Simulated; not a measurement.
# H3Pt36N slab: levels of theory

The task, for H3Pt36N slab: compare levels of theory; the runs are relaxing the atoms and single point.

Computed with an electronic-structure code (DFT PBE, scalar-relativistic, plane waves, PAW, and further levels as typed in the inputs, unless a step's input says otherwise).

**1. The structure to begin with**

It takes space group P3m1 (No. 156, trigonal). The conventional cell has a = 8.324 Å, b = 8.324 Å, c = 23.797 Å, α = 90.00°, β = 90.00°, γ = 120.00°. Around Pt (site symmetry m) lie 9 Pt at 2.77 Å. Around Pt (site symmetry m) lie 12 Pt at 2.77 Å. Pt (site symmetry 1) has 12 Pt at 2.77 Å as nearest neighbours. Pt (site symmetry 3m) is surrounded by 12 Pt at 2.77 Å. Only part of the 15 independent sites is listed.

Structure file:

```cif
data_structure
_symmetry_space_group_name_H-M 'P3m1'
_symmetry_Int_Tables_number 156
_cell_length_a 8.3241
_cell_length_b 8.3241
_cell_length_c 23.7966
_cell_angle_alpha 90.000
_cell_angle_beta 90.000
_cell_angle_gamma 120.000
_cell_volume 1427.96
loop_
_atom_site_label
_atom_site_type_symbol
_atom_site_symmetry_multiplicity
_atom_site_Wyckoff_symbol
_atom_site_fract_x
_atom_site_fract_y
_atom_site_fract_z
_atom_site_occupancy
Pt1 Pt 3 d 0.88889 0.77778 0.64281 1
Pt2 Pt 3 d 0.88889 0.44444 0.64281 1
Pt3 Pt 3 d 0.55556 0.77778 0.64281 1
Pt4 Pt 3 d 0.77778 0.55556 0.54760 1
Pt5 Pt 3 d 0.77778 0.88889 0.54760 1
Pt6 Pt 3 d 0.44444 0.88889 0.54760 1
Pt7 Pt 6 e 0.66667 0.66667 0.45240 1
Pt8 Pt 1 c 0.66667 0.33333 0.45240 1
Pt9 Pt 1 b 0.33333 0.66667 0.45240 1
Pt10 Pt 1 a 0.00000 0.00000 0.45240 1
Pt11 Pt 3 d 0.88889 0.77778 0.35719 1
Pt12 Pt 3 d 0.88889 0.44444 0.35719 1
Pt13 Pt 3 d 0.55556 0.77778 0.35719 1
N1 N 1 b 0.33333 0.66667 0.25214 1
H1 H 3 d 0.20155 0.60078 0.23701 1
```

**2. Relaxing the atoms: H3Pt36N slab, no spin**

Input file input.yaml:

```yaml
crystal:
  lattice:
    - [8.3240610281, 0.0, 0.0]
    - [4.1620305141, 7.208848313, 0.0]
    - [0.0, 0.0, 23.7965673689]
  atoms:
    - { symbol: Pt, position: [0.0, 0.0, 0.3571943746] }
    - { symbol: Pt, position: [0.3333333333, 0.0, 0.3571943746] }
    - { symbol: Pt, position: [0.6666666667, 0.0, 0.3571943746] }
    - { symbol: Pt, position: [0.0, 0.3333333333, 0.3571943746] }
    - { symbol: Pt, position: [0.3333333333, 0.3333333333, 0.3571943746] }
    - { symbol: Pt, position: [0.6666666667, 0.3333333333, 0.3571943746] }
    - { symbol: Pt, position: [0.0, 0.6666666667, 0.3571943746] }
    - { symbol: Pt, position: [0.3333333333, 0.6666666667, 0.3571943746] }
    - { symbol: Pt, position: [0.6666666667, 0.6666666667, 0.3571943746] }
    - { symbol: Pt, position: [0.1111111111, 0.1111111111, 0.4523981249] }
    - { symbol: Pt, position: [0.4444444444, 0.1111111111, 0.4523981249] }
    - { symbol: Pt, position: [0.7777777778, 0.1111111111, 0.4523981249] }
    - { symbol: Pt, position: [0.1111111111, 0.4444444444, 0.4523981249] }
    - { symbol: Pt, position: [0.4444444444, 0.4444444444, 0.4523981249] }
    - { symbol: Pt, position: [0.7777777778, 0.4444444444, 0.4523981249] }
    - { symbol: Pt, position: [0.1111111111, 0.7777777778, 0.4523981249] }
    - { symbol: Pt, position: [0.4444444444, 0.7777777778, 0.4523981249] }
    - { symbol: Pt, position: [0.7777777778, 0.7777777778, 0.4523981249] }
    - { symbol: Pt, position: [-0.1111111111, 0.2222222222, 0.5476018751] }
    - { symbol: Pt, position: [0.2222222222, 0.2222222222, 0.5476018751] }
    - { symbol: Pt, position: [0.5555555556, 0.2222222222, 0.5476018751] }
    - { symbol: Pt, position: [-0.1111111111, 0.5555555556, 0.5476018751] }
    - { symbol: Pt, position: [0.2222222222, 0.5555555556, 0.5476018751] }
    - { symbol: Pt, position: [0.5555555556, 0.5555555556, 0.5476018751] }
    - { symbol: Pt, position: [-0.1111111111, 0.8888888889, 0.5476018751] }
    - { symbol: Pt, position: [0.2222222222, 0.8888888889, 0.5476018751] }
    - { symbol: Pt, position: [0.5555555556, 0.8888888889, 0.5476018751] }
    - { symbol: Pt, position: [0.0, 0.0, 0.6428056254] }
    - { symbol: Pt, position: [0.3333333333, 0.0, 0.6428056254] }
    - { symbol: Pt, position: [0.6666666667, 0.0, 0.6428056254] }
    - { symbol: Pt, position: [0.0, 0.3333333333, 0.6428056254] }
    - { symbol: Pt, position: [0.3333333333, 0.3333333333, 0.6428056254] }
    - { symbol: Pt, position: [0.6666666667, 0.3333333333, 0.6428056254] }
    - { symbol: Pt, position: [0.0, 0.6666666667, 0.6428056254] }
    - { symbol: Pt, position: [0.3333333333, 0.6666666667, 0.6428056254] }
    - { symbol: Pt, position: [0.6666666667, 0.6666666667, 0.6428056254] }
    - { symbol: "N", position: [0.5555555556, 0.5555555556, 0.7478627944] }
    - { symbol: H, position: [0.4896643092, 0.6873380482, 0.7629910267] }
    - { symbol: H, position: [0.4896648682, 0.4896637503, 0.7629910267] }
    - { symbol: H, position: [0.6873380482, 0.4896654271, 0.7629910267] }
scf:
  occupations: { method: gaussian, width: 0.1 }
output:
  forces: true
  write_density: true
  write_potential: true
  elf: true
  volumetric_format: npy
hamiltonian:
  xc: pbe
kpoints:
  mp_grid: { grid: [4, 4, 1] }
efield:
  axis: 3
  dipole_correction: true
relax:
  f_tol: 0.01
  max_steps: 80
  constraints:
    - { sites: [0, 1, 2, 3, 4, 5, 6, 7, 8, 9, 10, 11, 12, 13, 14, 15, 16, 17] }
    - { site: 36, fix: xy }
  escape_saddle: false
```

On the command line:

```bash
> dft run input.yaml --threads 8 --pin off --max-ram 22528MiB --backend cpu --events-out ev --progress --plain --runs-dir out
```

Log:

```text
[... 104 lines left out ...]
  atom  26  Pt    -0.00016856     0.00020078     0.00000068
  atom  27  Pt     0.00016856     0.00020078     0.00000068
  atom  28  Pt     0.00034758     0.00020067    -0.00047494
  atom  29  Pt     0.00000000     0.00004943    -0.00046983
  atom  30  Pt    -0.00034758     0.00020067    -0.00047494
  atom  31  Pt     0.00004281    -0.00002471    -0.00046983
  atom  32  Pt    -0.00004281    -0.00002471    -0.00046983
  atom  33  Pt     0.00000000     0.00011104     0.00052161
  atom  34  Pt    -0.00000000    -0.00040135    -0.00047494
  atom  35  Pt     0.00009616    -0.00005552     0.00052161
  atom  36  Pt    -0.00009616    -0.00005552     0.00052161
  atom  37  N      0.00000000     0.00000000    -0.00091120
  atom  38  H      0.00000000     0.00169942     0.00121379
  atom  39  H     -0.00147175    -0.00084971     0.00121379
  atom  40  H      0.00147175    -0.00084971     0.00121379
  max |Σ_I F_I| component: 3.39e-5 eV/Å
--- Band table (eV) ---
[... 4 lines left out ...]
--- Relaxed structure (7 steps of the walk, 6 accepted, 0 SCFs on fresh bases) ---
  F+E_penalty+E_count = -451250.95249404 eV   max|allowed force component| = 1.699e-3 eV/Å
  atoms:
    - { symbol: Pt, position: [-1.1111036049559988e-11, -1.111103604955999e-11, 0.3571943746] }
    - { symbol: Pt, position: [0.3333333333222223, 2.2222300041785715e-11, 0.3571943746] }
    - { symbol: Pt, position: [0.6666666666888891, -1.1111036049559991e-11, 0.3571943746] }
    - { symbol: Pt, position: [2.2222279572048365e-11, 0.33333333332222237, 0.3571943746] }
    - { symbol: Pt, position: [0.33333333332222226, 0.33333333332222237, 0.3571943746] }
    - { symbol: Pt, position: [0.666666666688889, 0.3333333332888891, 0.3571943746] }
    - { symbol: Pt, position: [-1.1111112030448567e-11, 0.6666666666888892, 0.3571943746] }
    - { symbol: Pt, position: [0.3333333332888889, 0.6666666666888892, 0.3571943746] }
    - { symbol: Pt, position: [0.666666666688889, 0.6666666666888892, 0.3571943746] }
    - { symbol: Pt, position: [0.11111111112222227, 0.11111111112222233, 0.45239812490000003] }
    - { symbol: Pt, position: [0.4444444444222223, 0.11111111112222231, 0.45239812490000003] }
    - { symbol: Pt, position: [0.7777777777888889, 0.11111111108888898, 0.45239812490000003] }
    - { symbol: Pt, position: [0.11111111112222224, 0.4444444444222224, 0.45239812490000003] }
    - { symbol: Pt, position: [0.4444444444222222, 0.4444444444222224, 0.45239812490000003] }
    - { symbol: Pt, position: [0.7777777778222223, 0.44444444442222236, 0.45239812490000003] }
    - { symbol: Pt, position: [0.11111111108888894, 0.777777777788889, 0.45239812490000003] }
    - { symbol: Pt, position: [0.44444444442222225, 0.7777777778222223, 0.45239812490000003] }
    - { symbol: Pt, position: [0.7777777777888889, 0.777777777788889, 0.45239812490000003] }
    - { symbol: Pt, position: [-0.11110472145659245, 0.2221902562974101, 0.5491412254431038] }
    - { symbol: Pt, position: [0.22222222222222232, 0.22222222222222238, 0.5489356045370395] }
    - { symbol: Pt, position: [0.5555811318258492, 0.2221902562974101, 0.5491412254431038] }
    - { symbol: Pt, position: [-0.11110472145659239, 0.555581131825849, 0.5491412254431038] }
    - { symbol: Pt, position: [0.22219025629741002, 0.5555811318258493, 0.5491412254431038] }
    - { symbol: Pt, position: [0.5555555555555556, 0.5555555555555556, 0.5486965998935592] }
    - { symbol: Pt, position: [-0.1111111111111111, 0.8888888888888892, 0.549150814537108] }
    - { symbol: Pt, position: [0.22219025629741007, 0.8888952785434078, 0.5491412254431038] }
    - { symbol: Pt, position: [0.5555811318258492, 0.8888952785434077, 0.5491412254431038] }
    - { symbol: Pt, position: [-9.272404820172845e-5, -9.272404820172998e-5, 0.6471776203547781] }
    - { symbol: Pt, position: [0.33315190949450296, 0.0003628476776610836, 0.64702747034116] }
    - { symbol: Pt, position: [0.6668521147630704, -9.272404820172994e-5, 0.6471776203547781] }
    - { symbol: Pt, position: [0.0003628476776610101, 0.33315190949450296, 0.64702747034116] }
    - { symbol: Pt, position: [0.333151909494503, 0.33315190949450285, 0.64702747034116] }
    - { symbol: Pt, position: [0.6665675038132294, 0.3335316590402083, 0.6468303202814163] }
    - { symbol: Pt, position: [-9.27240482018199e-5, 0.6668521147630704, 0.6471776203547781] }
    - { symbol: Pt, position: [0.3335316590402083, 0.6665675038132295, 0.6468303202814163] }
    - { symbol: Pt, position: [0.6665675038132293, 0.6665675038132294, 0.6468303202814163] }
    - { symbol: N, position: [0.5555555555555556, 0.5555555555555556, 0.768334100994931] }
    - { symbol: H, position: [0.4891890577822517, 0.6882885511021637, 0.7831064434372985] }
    - { symbol: H, position: [0.48918905778225175, 0.4891890577822519, 0.7831064434372985] }
    - { symbol: H, position: [0.6882885511021635, 0.4891890577822519, 0.7831064434372985] }
```

Run time: 80 s. Hardware: 8 threads of AMD EPYC 9R45 (Zen 5), shared host; peak memory 10 GiB.

Relaxation path:

| step | energy from step 1 (eV/cell) | largest force component (eV/Å) |
| --- | --- | --- |
| 1 | 0.0000 | 0.4624 |
| 2 | -0.1450 | 0.2961 |
| 3 | -0.2262 | 0.0939 |
| 4 | -0.2321 | 0.0525 |
| 5 | -0.2330 | 0.0436 |
| 6 | -0.2324 | 0.1505 |
| 7 | -0.2331 | 0.0017 |

Step 1 is the start. Step 6 was tried and not accepted.

The cell repeats along c, and a dipole correction in the vacuum removes the field between the copies.

Atoms 1, 2, 3, 4, 5, 6, 7, 8, 9, 10, 11, 12, 13, 14, 15, 16, 17, 18 (counted from 1; the input counts from 0) are held at their places.

Density in a lattice plane of the grid's cell (edges 8.32 and 23.80 Å, at 0.556 of the third edge), which holds Pt and N.

Ten even steps from '0' (0.00 e/Å³) to '9' (11.17 e/Å³):
```
00000000
00000000
00000000
00000000
00001000
00000000
10010010
00000000
11906409
00000000
10010010
00000000
10010010
00000000
00000000
00000000
00000000
00000000
00000000
00000000
```
Columns run along the first of these edges and rows up along the second, over one cell in 8 and 20 even steps from the bottom left corner. Atoms in the plane (fractional): Pt at (0.89, 0.55), Pt at (0.22, 0.55), Pt at (0.56, 0.55), N at (0.56, 0.77).

ELF in the same plane.

Ten even steps from ' ' (0.00) to '@' (0.84):
```
                
                
        ....    
      **%%%%++  
      ..@@@@    
::::..::  ..::..
==----++----==--
::::::::::::::::
==++##--####--##
::::::::::::::::
==--::++----==::
::::..--..::--..
==----++----==--
::::..::::::::..
                
                
                
                
                
                
```
Columns run along the first of these edges and rows up along the second, over one cell in 8 and 20 even steps from the bottom left corner. Atoms in the plane (fractional): Pt at (0.89, 0.55), Pt at (0.22, 0.55), Pt at (0.56, 0.55), N at (0.56, 0.77).

Both are smooth fields of the valence electrons: close to the nuclei they are not physical.

Maxima of ELF outside the ion cores: 1.00 at H; 0.93 beside N, off the lines to its neighbours, 0.7 Å from N.

[end of part 1 of 2]
